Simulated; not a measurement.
Predict the output of the script below (the Python package of the program (0.2.0)).

The script, `run_bde.py`:
```python
# -*- coding: utf-8 -*-
'''Cost of removing each kind of hydrogen from C2H5BO, fragments frozen.'''

import dft as az


def single_point(molecule, charge=0, unpaired=0):
    calc = (
        molecule.calculation()
        .basis(gaussian='6-31G')
        .functional('b3lyp')
        .scf(lower_state_search='standard')
    )
    if charge:
        calc = calc.charge(charge)
    if unpaired:
        calc = calc.spin('collinear', total=unpaired)
    return calc.run(threads=1).report['free_energy_ev']

def without(molecule, index):
    rest = az.Crystal.molecule()
    for i, site in enumerate(molecule.cartesian_sites):
        if i != index:
            rest = rest.atom(site.symbol, site.position_ang)
    return rest

geometry_ang = [
    ('B', [-0.631, 0.9425, -0.7389]),
    ('C', [0.5204, 0.1076, -0.1959]),
    ('C', [0.1764, -0.8342, 0.8847]),
    ('O', [0.3691, -1.2457, -0.4458]),
    ('H', [-0.9111, 0.9963, -1.926]),
    ('H', [-1.3256, 1.6592, -0.0118]),
    ('H', [1.6125, 0.3779, -0.3758]),
    ('H', [-0.7996, -0.864, 1.2605]),
    ('H', [1.0775, -1.186, 1.532]),
]
molecule = az.Crystal.molecule()
for symbol, xyz in geometry_ang:
    molecule = molecule.atom(symbol, xyz)

whole = single_point(molecule, 0)
hydrogen = single_point(az.Crystal.molecule().atom('H', (0, 0, 0)), 0, 1)
print(f'E(molecule) = {whole:.5f} eV, E(H) = {hydrogen:.5f} eV')
for index in [5, 6, 8]:
    radical = single_point(without(molecule, index), 0, 1)
    print(f'H{index}: homolysis {96.485332 * (radical + hydrogen - whole):.1f} kJ/mol')
```

```console
$ python run_bde.py
E(molecule) = -4874.23320 eV, E(H) = -13.61312 eV
H5: homolysis 453.4 kJ/mol
H6: homolysis 414.2 kJ/mol
H8: homolysis 460.7 kJ/mol
```

The settings weren't tested for convergence. The geometry is a force-field or estimated start, not a minimum of this method, and the basis set is short of its limit. All parts are taken at fixed geometry, without zero-point energy. b3lyp holds the VWN-RPA fit, as in Gaussian; the form of ORCA and Turbomole is b3lyp5. The whole script took 3.3 s on 1 thread of AMD EPYC 9R45 96-Core Processor (Zen 5), on a shared host, peak memory 0.19 GiB.

(A comment or docstring line of the script was reworded after the run, the code is as it ran; lines on the test bed's own set-up are left out of the output.)
